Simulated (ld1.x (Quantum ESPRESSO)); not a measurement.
**Sm: generating and testing a PAW potential**

Task: generate the file, and judge it by its errors in other configurations, its logarithmic derivatives, its ghosts and its cutoff.

Program: ld1.x (Quantum ESPRESSO) 7.5. Reference atom: PBE, scalar-relativistic, spherical and spin-unpolarised. All values are calculated.

### Step 1. The atom and the settings

The settings as typed:

```
element                 : samarium (Sm, Z = 62)
type                    : PAW
frozen core             : [Kr] 4d10
valence charge          : 16
reference configuration : 4f6 5s2 5p6 5d0 6s2 6p0
partial waves           : 5s (bound): rcut 2.35, rcutus 2.45 bohr; 6s (bound): rcut 2.35, rcutus 2.45 bohr; 5p (bound): rcut 3.00, rcutus 3.30 bohr; 6p (bound, empty): rcut 3.00, rcutus 3.30 bohr; 5d (bound, empty): rcut 2.20, rcutus 2.60 bohr; 5d channel at 1.1 Ry: rcut 2.20, rcutus 2.60 bohr; 4f (bound): rcut 1.20, rcutus 1.45 bohr; 4f channel at 1.8 Ry: rcut 1.20, rcutus 1.45 bohr
local potential         : all-electron potential smoothed inside 1.45 bohr (lloc = -1)
core correction         : a·sin(br)/r model core inside 0.70 bohr
augmentation charge     : BESSEL, radius 1.30 bohr
```

An earlier all-electron run gives the scale for the radii.

All-electron outer shells of the reference configuration (PBE, scalar-relativistic, ld1.x):

```json
{"shell": "4p", "level (eV)": "-247.47", "outermost node (bohr)": "0.30", "outermost maximum (bohr)": "0.56"}
{"shell": "4d", "level (eV)": "-128.80", "outermost node (bohr)": "0.28", "outermost maximum (bohr)": "0.59"}
{"shell": "5s", "level (eV)": "-43.27", "outermost node (bohr)": "0.69", "outermost maximum (bohr)": "1.27"}
{"shell": "5p", "level (eV)": "-23.23", "outermost node (bohr)": "0.73", "outermost maximum (bohr)": "1.43"}
{"shell": "6s", "level (eV)": "-3.58", "outermost node (bohr)": "1.70", "outermost maximum (bohr)": "3.66"}
{"shell": "4f", "level (eV)": "-2.47", "outermost node (bohr)": "–", "outermost maximum (bohr)": "0.61"}
{"shell": "5d", "level (eV)": "-1.68", "outermost node (bohr)": "0.84", "outermost maximum (bohr)": "2.17"}
{"shell": "6p", "level (eV)": "-1.21", "outermost node (bohr)": "2.06", "outermost maximum (bohr)": "4.94"}
```

### Step 2. Generation

Sm.in

```
 &input
   title='Sm', zed=62., rel=1, dft='PBE', iswitch=3,
   config='[Xe] 4f6 5d0 6s2 6p0',
   nld=4, rlderiv=3.60, eminld=-5.0, emaxld=5.0, deld=0.02
 /
 &inputp
   pseudotype=3, lpaw=.true., tm=.true., lloc=-1, rcloc=1.45,
   nlcc=.true., rcore=0.70,
   which_augfun='BESSEL', rmatch_augfun=1.30,
   file_pseudopw='Sm.UPF', file_wfcaegen='ae.wfc', file_wfcncgen='nc.wfc', file_beta='beta', file_chi='chi', file_wfcusgen='us.wfc'
 /
8
5S  1  0   2.00   0.00  2.35  2.45  0.0
6S  2  0   2.00   0.00  2.35  2.45  0.0
5P  2  1   6.00   0.00  3.00  3.30  0.0
6P  3  1   0.00   0.00  3.00  3.30  0.0
5D  3  2   0.00   0.00  2.20  2.60  0.0
5D  3  2   0.00   1.10  2.20  2.60  0.0
4F  4  3   6.00   0.00  1.20  1.45  0.0
4F  4  3   0.00   1.80  1.20  1.45  0.0
 &test
   configts(1)='4f6 5s2 5p6 5d0 6s2 6p0'
 /
```

The run is started by

```
$ ld1.x < Sm.in > Sm.out
```

The output, Sm.out (without the banner and most projector matrices):

```text
     Program LD1 v.7.5
     --------------------------- All-electron run ----------------------------

     Sm
     scalar relativistic calculation

     atomic number is 62.00
     dft =PBE   lsd =0 sic =0 latt =0  beta=0.20 tr2=1.0E-14
     Exchange-correlation= PBE
                           (   1   4   3   4   0   0   0)
     mesh =1259 r(mesh) =  99.27220 a.u. xmin = -7.00 dx = 0.01250
     1 Ry =  13.60569312 eV, c = 137.03599908

     n l     nl                  e(Ry)          e(Ha)          e(eV)
     1 0     1S 1( 2.00)     -3430.9348     -1715.4674    -46680.2466
     2 0     2S 1( 2.00)      -560.6449      -280.3224     -7627.9623
     2 1     2P 1( 6.00)      -500.0836      -250.0418     -6803.9843
     3 0     3S 1( 2.00)      -122.8350       -61.4175     -1671.2552
     3 1     3P 1( 6.00)      -103.9062       -51.9531     -1413.7157
     4 0     4S 1( 2.00)       -24.4078       -12.2039      -332.0844
     4 1     4P 1( 6.00)       -18.1886        -9.0943      -247.4685
     3 2     3D 1(10.00)       -78.2939       -39.1469     -1065.2424
     5 0     5S 1( 2.00)        -3.1802        -1.5901       -43.2685
     5 1     5P 1( 6.00)        -1.7074        -0.8537       -23.2302
     4 2     4D 1(10.00)        -9.4665        -4.7333      -128.7985
     4 3     4F 1( 6.00)        -0.1815        -0.0908        -2.4700
     5 2     5D 1( 0.00)        -0.1236        -0.0618        -1.6818
     6 0     6S 1( 2.00)        -0.2633        -0.1316        -3.5822
     6 1     6P 1( 0.00)        -0.0888        -0.0444        -1.2080

     final scf error:  7.8E-15 reached in  28 iterations

     Etot =  -20854.432852 Ry,  -10427.216426 Ha, -283739.013644 eV

     Ekin =   22293.799343 Ry,   11146.899671 Ha,  303322.592400 eV
     Encl =  -50769.955657 Ry,  -25384.977828 Ha, -690760.436536 eV
     Eh   =    8092.225354 Ry,    4046.112677 Ha,  110100.334842 eV
     Exc  =    -470.501892 Ry,    -235.250946 Ha,   -6401.504350 eV

     normalization and overlap integrals

     s(1S/1S) =  1.000000  <r> =   0.0227  <r2> =    0.0007  r(max) =   0.0144
     s(2S/2S) =  1.000000  <r> =   0.0970  <r2> =    0.0111  r(max) =   0.0819
     s(2P/2P) =  1.000000  <r> =   0.0855  <r2> =    0.0089  r(max) =   0.0662
     s(3S/3S) =  1.000000  <r> =   0.2549  <r2> =    0.0742  r(max) =   0.2341
     s(3P/3P) =  1.000000  <r> =   0.2533  <r2> =    0.0743  r(max) =   0.2283
     s(4S/4S) =  1.000000  <r> =   0.5791  <r2> =    0.3785  r(max) =   0.5408
     s(4P/4P) =  1.000000  <r> =   0.6132  <r2> =    0.4276  r(max) =   0.5615
     s(3D/3D) =  1.000000  <r> =   0.2310  <r2> =    0.0627  r(max) =   0.1869
     s(5S/5S) =  1.000000  <r> =   1.4099  <r2> =    2.2375  r(max) =   1.2654
     s(5P/5P) =  1.000000  <r> =   1.6611  <r2> =    3.1415  r(max) =   1.4339
     s(4D/4D) =  1.000000  <r> =   0.6707  <r2> =    0.5221  r(max) =   0.5903
     s(4F/4F) =  1.000000  <r> =   1.0194  <r2> =    1.4728  r(max) =   0.6129
     s(5D/5D) =  1.000000  <r> =   3.3473  <r2> =   14.1568  r(max) =   2.1660
     s(6S/6S) =  1.000000  <r> =   4.3206  <r2> =   21.2266  r(max) =   3.6615
     s(6P/6P) =  1.000000  <r> =   6.0658  <r2> =   42.3694  r(max) =   4.9425

     ------------------------ End of All-electron run ------------------------

     --------------------- Generating PAW atomic setup --------------------

      Generating local potential from pseudized AE potential:
      Matching radius rcloc =   1.4500

      Local pseudo, rcloc= 1.452 Estimated cut-off energy=    11.78 Ry

      Computing core charge for nlcc:

       r > 0.70 : true rho core
       r < 0.70 : rho core = a sin(br)/r    a=  66.72  b=   3.52

      Integrated core pseudo-charge :  20.24
      Wfc-us  5S rcutus= 2.454  Estimated cut-off energy=     9.34 Ry
      Wfc-us  6S rcutus= 2.454  Estimated cut-off energy=    18.98 Ry
      Wfc-us  5P rcutus= 3.313  Estimated cut-off energy=     8.07 Ry
      Wfc-us  6P rcutus= 3.313  Estimated cut-off energy=    15.15 Ry
      Wfc-us  5D rcutus= 2.580  Estimated cut-off energy=    16.87 Ry
      Wfc-us  5D rcutus= 2.580  Estimated cut-off energy=    22.98 Ry
      Wfc-us  4F rcutus= 1.452  Estimated cut-off energy=    75.07 Ry
      Wfc-us  4F rcutus= 1.452  Estimated cut-off energy=   124.36 Ry

     Required augmentation: BESSEL   radius:    1.300000
     Suggested rho cutoff for augmentation:  89.58 Ry

     Estimated PAW energy = -603.836923 Ryd

     The PAW screened D coefficients
     8.65258     5.84662     0.00000     0.00000     0.00000     0.00000
     0.00000     0.00000
     5.84662     3.50177     0.00000     0.00000     0.00000     0.00000
     0.00000     0.00000
     0.00000     0.00000    -0.65683     1.23445     0.00000     0.00000
     0.00000     0.00000
     0.00000     0.00000     1.23445     1.67896     0.00000     0.00000
     0.00000     0.00000
     0.00000     0.00000     0.00000     0.00000     0.20296     0.24627
     0.00000     0.00000
     0.00000     0.00000     0.00000     0.00000     0.24627     0.30381
     0.00000     0.00000
     0.00000     0.00000     0.00000     0.00000     0.00000     0.00000
    -1.85301    -1.49859
     0.00000     0.00000     0.00000     0.00000     0.00000     0.00000
    -1.49859    -3.14488

     The PAW descreened D coefficients (US)
     2.81275    -1.11339     0.00000     0.00000     0.00000     0.00000
     0.00000     0.00000
    -1.11339    -1.16361     0.00000     0.00000     0.00000     0.00000
     0.00000     0.00000
     0.00000     0.00000    13.55397    -4.12056     0.00000     0.00000
     0.00000     0.00000
     0.00000     0.00000    -4.12056    -7.10518     0.00000     0.00000
     0.00000     0.00000
     0.00000     0.00000     0.00000     0.00000     0.41445     0.53491
     0.00000     0.00000
     0.00000     0.00000     0.00000     0.00000     0.53491     0.65143
     0.00000     0.00000
     0.00000     0.00000     0.00000     0.00000     0.00000     0.00000
     9.21666     3.41192
     0.00000     0.00000     0.00000     0.00000     0.00000     0.00000
     3.41192    -1.78596

     ------------------- End of pseudopotential generation -------------------

     [... the all-electron block is printed once more ...]


     Computing logarithmic derivative in   3.59353
     Computing logarithmic derivative in   3.59353
     Computing the partial wave expansion
     R is outside the sphere for l=    0 j= 0.00
     R is outside the sphere for l=    0 j= 0.00
     R is outside the sphere for l=    1 j= 0.00
     R is outside the sphere for l=    1 j= 0.00
     R is outside the sphere for l=    2 j= 0.00
     R is outside the sphere for l=    2 j= 0.00
     R is outside the sphere for l=    3 j= 0.00
     R is outside the sphere for l=    3 j= 0.00

     ---------------------- Testing the pseudopotential ----------------------

     Sm
     scalar relativistic calculation

     atomic number is 62.00   valence charge is 16.00
     dft = SLA  PW   PBX  PBC   lsd =0 sic =0 latt =0  beta=0.20 tr2=1.0E-14
     mesh =1259 r(mesh) =  99.27220 xmin = -7.00 dx = 0.01250

     n l     nl             e AE (Ry)        e PS (Ry)    De AE-PS (Ry)
     4 3     4F   1( 6.00)       -0.18154       -0.18159        0.00005
     1 0     5S   1( 2.00)       -3.18018       -3.18029        0.00011
     2 1     5P   1( 6.00)       -1.70739       -1.70746        0.00007
     3 2     5D   1( 0.00)       -0.12361       -0.12366        0.00005
     2 0     6S   1( 2.00)       -0.26329       -0.26332        0.00004
     3 1     6P   1( 0.00)       -0.08879       -0.08884        0.00005

     eps = 1.4E-15  iter = 20

     Etot =  -20854.432852 Ry,  -10427.216426 Ha, -283739.013644 eV
     Etotps =  -603.836886 Ry,    -301.918443 Ha,   -8215.619365 eV

     Ekin =     315.313172 Ry,     157.656586 Ha,    4290.054257 eV
     Encl =    -597.412018 Ry,    -298.706009 Ha,   -8128.204586 eV
     Ehrt =     148.764144 Ry,      74.382072 Ha,    2024.039297 eV
     Ecxc =    -470.502184 Ry,    -235.251092 Ha,   -6401.508333 eV
     (Ecc =     -60.198060 Ry,     -30.099030 Ha,    -819.036328 eV)

     ---------------------- End of pseudopotential test ----------------------
```

Wall time 2.5 s (1 thread of Neoverse-V2, shared host). This counts the later configuration tests of the new file too.

Partial waves on a coarse radial grid (AE all-electron, PS pseudo):

```tsv
r (bohr)	5d AE	5d PS
0.165	0.1409	0.0015
0.330	-0.0971	0.0116
0.495	-0.2271	0.0372
0.660	-0.1604	0.0814
0.825	-0.0113	0.1437
0.990	0.1447	0.2195
1.155	0.2781	0.3014
1.320	0.3814	0.3809
1.485	0.4561	0.4503
1.650	0.5065	0.5038
1.815	0.5376	0.5393
1.980	0.5540	0.5577
2.145	0.5597	0.5626
2.310	0.5576	0.5588
2.475	0.5501	0.5502
2.640	0.5389	0.5389
2.805	0.5254	0.5254
2.970	0.5103	0.5103
3.135	0.4945	0.4945
3.300	0.4782	0.4782
3.465	0.4618	0.4618
3.630	0.4453	0.4453
3.795	0.4289	0.4289
3.960	0.4124	0.4124
4.125	0.3960	0.3960
4.290	0.3797	0.3797
```

### Step 3. Transferability test

Sm.test.in

```
 &input
   title='Sm', zed=62., rel=1, dft='PBE', iswitch=2,
   config='[Xe] 4f6 5d0 6s2 6p0'
 /
 &test
   file_pseudo='Sm.UPF', nconf=8,
   configts(1)='4f6 5s2 5p6 5d0 6s2 6p0',
   configts(2)='4f6 5s2 5p6 5d0 6s1 6p0',
   configts(3)='4f6 5s2 5p6 5d0 6s0 6p0',
   configts(4)='4f5 5s2 5p6 5d0 6s0 6p0',
   configts(5)='4f6 5s2 5p6 5d1 6s0 6p0',
   configts(6)='4f5 5s2 5p6 5d1 6s1 6p0',
   configts(7)='4f6 5s2 5p6 5d1 6s1 6p0',
   configts(8)='4f5 5s2 5p6 5d0 6s2 6p0'
 /
```

The run is started by

```
$ ld1.x < Sm.test.in > Sm.test.out
```

Sm.test.out, the pseudopotential blocks, each with the warnings that came before it:

```text
     ---------------------- Testing the pseudopotential ----------------------

     Sm
     scalar relativistic calculation

     atomic number is 62.00   valence charge is 16.00
     dft =SLA  PW   PBX  PBC   lsd =0 sic =0 latt =0  beta=0.20 tr2=1.0E-14
     mesh =1259 r(mesh) =  99.27220 xmin = -7.00 dx = 0.01250

     n l     nl             e AE (Ry)        e PS (Ry)    De AE-PS (Ry)
     4 3     4F   1( 6.00)       -0.18154       -0.18159        0.00005
     1 0     5S   1( 2.00)       -3.18018       -3.18029        0.00012
     2 1     5P   1( 6.00)       -1.70739       -1.70746        0.00007
     3 2     5D   1( 0.00)       -0.12361       -0.12366        0.00005
     2 0     6S   1( 2.00)       -0.26329       -0.26332        0.00004
     3 1     6P   1( 0.00)       -0.08879       -0.08884        0.00005

     eps = 1.6E-15  iter = 20

     Etot =  -20854.432852 Ry,  -10427.216426 Ha, -283739.013644 eV
     Etotps =  -603.836886 Ry,    -301.918443 Ha,   -8215.619368 eV

     Ekin =     315.313172 Ry,     157.656586 Ha,    4290.054256 eV
     Encl =    -597.412018 Ry,    -298.706009 Ha,   -8128.204589 eV
     Ehrt =     148.764145 Ry,      74.382072 Ha,    2024.039298 eV
     Ecxc =    -470.502184 Ry,    -235.251092 Ha,   -6401.508333 eV
     (Ecc =     -60.198060 Ry,     -30.099030 Ha,    -819.036328 eV)

     ---------------------- End of pseudopotential test ----------------------

     ---------------------- Testing the pseudopotential ----------------------

     Sm
     [...]
     n l     nl             e AE (Ry)        e PS (Ry)    De AE-PS (Ry)
     4 3     4F   1( 6.00)       -0.62951       -0.63647        0.00696  !
     1 0     5S   1( 2.00)       -3.63292       -3.63943        0.00651  !
     2 1     5P   1( 6.00)       -2.15899       -2.16197        0.00298
     3 2     5D   1( 0.00)       -0.52929       -0.53120        0.00192
     2 0     6S   1( 1.00)       -0.61881       -0.61908        0.00027
     3 1     6P   1( 0.00)       -0.39011       -0.39591        0.00580  !

     eps = 1.4E-15  iter = 26

     Etot =  -20853.995804 Ry,  -10426.997902 Ha, -283733.067302 eV
     Etotps =  -603.399519 Ry,    -301.699760 Ha,   -8209.668688 eV
     dEtot_ae =       0.437048 Ry
     dEtot_ps =       0.437367 Ry,   Delta E=      -0.000319 Ry

     [...]
     ---------------------- End of pseudopotential test ----------------------

     ---------------------- Testing the pseudopotential ----------------------

     Sm
     [...]
     n l     nl             e AE (Ry)        e PS (Ry)    De AE-PS (Ry)
     4 3     4F   1( 6.00)       -1.15469       -1.17847        0.02378  !
     1 0     5S   1( 2.00)       -4.16337       -4.17809        0.01473  !
     2 1     5P   1( 6.00)       -2.68503       -2.69572        0.01068  !
     3 2     5D   1( 0.00)       -1.00111       -1.00628        0.00517  !
     2 0     6S   1( 0.00)       -1.01278       -1.01194       -0.00084
     3 1     6P   1( 0.00)       -0.72086       -0.74727        0.02640  !

     eps = 3.0E-15  iter = 25

     Etot =  -20853.180749 Ry,  -10426.590375 Ha, -283721.977913 eV
     Etotps =  -602.584112 Ry,    -301.292056 Ha,   -8198.574506 eV
     dEtot_ae =       1.252103 Ry
     dEtot_ps =       1.252774 Ry,   Delta E=      -0.000671 Ry

     [...]
     ---------------------- End of pseudopotential test ----------------------

     BEWARE! Errors in PS-KS equations
     Warning: n=1, l=0 expected 0 nodes, found 2
     Warning: n=2, l=0 expected 1 nodes, found 4
     Warning: n=2, l=1 expected 0 nodes, found 2
     ---------------------- Testing the pseudopotential ----------------------

     Sm
     [...]
     n l     nl             e AE (Ry)        e PS (Ry)    De AE-PS (Ry)
     4 3     4F   1( 5.00)       -2.38289       -7.35888        4.97599  !
     1 0     5S   1( 2.00)       -5.22437       -9.09384        3.86947  !
     2 1     5P   1( 6.00)       -3.67476       -7.55838        3.88362  !
     3 2     5D   1( 0.00)       -1.79694       -1.79694        0.00000
     2 0     6S   1( 0.00)       -1.61280       -1.61280        0.00000
     3 1     6P   1( 0.00)       -1.23667       -1.23667        0.00000

     eps = 7.2E-15  iter = 33

     Etot =  -20851.428368 Ry,  -10425.714184 Ha, -283698.135557 eV
     Etotps =  -540.463933 Ry,    -270.231967 Ha,   -7353.386423 eV
     dEtot_ae =       3.004484 Ry
     dEtot_ps =      63.372953 Ry,   Delta E=     -60.368469 Ry

     [...]
     ---------------------- End of pseudopotential test ----------------------

     ---------------------- Testing the pseudopotential ----------------------

     Sm
     [...]
     n l     nl             e AE (Ry)        e PS (Ry)    De AE-PS (Ry)
     4 3     4F   1( 6.00)       -0.50218       -0.50001       -0.00217
     1 0     5S   1( 2.00)       -3.49816       -3.49048       -0.00768  !
     2 1     5P   1( 6.00)       -2.03249       -2.02216       -0.01034  !
     3 2     5D   1( 1.00)       -0.44386       -0.44145       -0.00241
     2 0     6S   1( 0.00)       -0.56043       -0.55939       -0.00105
     3 1     6P   1( 0.00)       -0.34764       -0.34919        0.00155

     eps = 5.5E-15  iter = 20

     Etot =  -20853.892443 Ry,  -10426.946222 Ha, -283731.661004 eV
     Etotps =  -603.295859 Ry,    -301.647929 Ha,   -8208.258320 eV
     dEtot_ae =       0.540409 Ry
     dEtot_ps =       0.541027 Ry,   Delta E=      -0.000618 Ry

     [...]
     ---------------------- End of pseudopotential test ----------------------
```

4 tests gave no usable energy difference (4f5 5s2 5p6 5d0 6s0 6p0; 4f5 5s2 5p6 5d1 6s1 6p0; 4f6 5s2 5p6 5d1 6s1 6p0; 4f5 5s2 5p6 5d0 6s2 6p0); the test run stopped with "negative rho".

Energies count from the reference configuration 4f6 5s2 5p6 5d0 6s2 6p0; the error is all-electron less pseudo.

| valence configuration | charge | ΔE all-electron (eV) | error AE − PS (meV) |
| --- | --- | --- | --- |
| 4f6 5s2 5p6 5d0 6s1 6p0 | +1 | 5.946 | -4.3 |
| 4f6 5s2 5p6 5d0 6s0 6p0 | +2 | 17.036 | -9.1 |
| 4f6 5s2 5p6 5d1 6s0 6p0 | +1 | 7.353 | -8.4 |

### Step 4. Scattering by logarithmic derivatives

Taken from the files of the generation run. The phase is arctan(r·u′/u) with u = r·R, unwrapped, with energies in Ry. A pole is an energy at which the radial function vanishes at the test radius. The pseudo phase is shifted by a multiple of π to meet the all-electron one at the reference energy. Levels narrower than the energy grid can be missing from the poles. Left out: p, where the overlap operator is not positive , so their phases aren't trusted. The last column is the largest difference on the grid between −1 and +1 Ry.

| channel | radius (bohr) | reference (Ry) | poles AE | poles PS | window around the reference with phases within 0.05 rad (Ry) | largest difference near zero (rad) |
| --- | --- | --- | --- | --- | --- | --- |
| s | 3.59 | -0.26 | -3.17, 1.12 | -3.17, -2.65, 1.17 | -2.6 to 2.4 | 0.007 |
| d | 3.59 | -0.12 | 0.28, 3.71 | 0.28, 3.67 | the whole range | 0.000 |
| f | 3.59 | -0.18 | -0.16, 2.34 | -0.16, 2.34 | the whole range | 0.000 |

Phases (rad) along the scan:

```tsv
E (Ry)	s AE	s PS	f AE	f PS
-5.00	1.437	4.579	1.452	1.452
-4.48	1.428	4.569	1.446	1.446
-3.96	1.416	4.557	1.438	1.438
-3.44	1.395	4.536	1.430	1.430
-2.92	-1.741	1.398	1.419	1.419
-2.40	-1.773	-1.769	1.407	1.407
-1.88	-1.812	-1.810	1.389	1.389
-1.36	-1.878	-1.877	1.366	1.366
-0.84	-2.037	-2.035	1.329	1.329
-0.32	-2.804	-2.804	1.226	1.226
0.20	-4.335	-4.332	-1.939	-1.939
0.72	-4.624	-4.619	-2.298	-2.298
1.24	-4.733	-4.724	-3.913	-3.913
1.76	-4.811	-4.793	-4.536	-4.536
2.28	-4.902	-4.863	-4.699	-4.699
2.80	-5.091	-4.967	-4.803	-4.803
3.32	-6.047	-5.220	-4.942	-4.942
3.84	-7.426	-6.383	-5.479	-5.477
4.36	-7.667	-7.414	-7.381	-7.379
4.88	-7.755	-7.636	-7.686	-7.686
```

### Step 5. Plane-wave convergence, by spherical Bessel functions

This step uses the generator's waves and projectors in a separate script. Basis: spherical Bessel functions vanishing at 20 bohr, q² up to the cutoff; potential fixed at the reference.

No cutoffs are read. The overlap operator is not positive in p (lowest eigenvalue -0.904), so the test is not defined there. 

### Step 6. Summary of results

| quantity | value |
| --- | --- |
| cutoffs | not determined |
| bound ghosts | s at -36.07 eV |
| largest test error (AE − PS) | -9.1 meV, for 4f6 5s2 5p6 5d0 6s0 6p0 (4 tests unsolved) |
| largest phase difference near zero energy, channels read | 0.007 rad |
| lowest eigenvalue of the overlap (Bessel basis) | -0.904 (p) |

A bound ghost (s) makes it unfit for use: electrons can fall into a state that the atom doesn't have. The overlap operator is not positive definite in p, so a plane-wave run would break down once the basis is large enough. The worst unpolarised test, 4f6 5s2 5p6 5d0 6s0 6p0, is off by 9.1 meV on 17.0 eV; by total energies transferability rates as good where solved. Atomic tests can pass in spite of a ghost, since they solve only for the levels asked. The test run broke off, so later configurations gave nothing; the verdict rests on few tests. No cutoffs are read. Near zero energy the phases of the channels with partial waves that could be evaluated agree within 0.007 rad. The pseudo curves have a pole with no partner nearby in the atom's: s at -2.65 Ry.
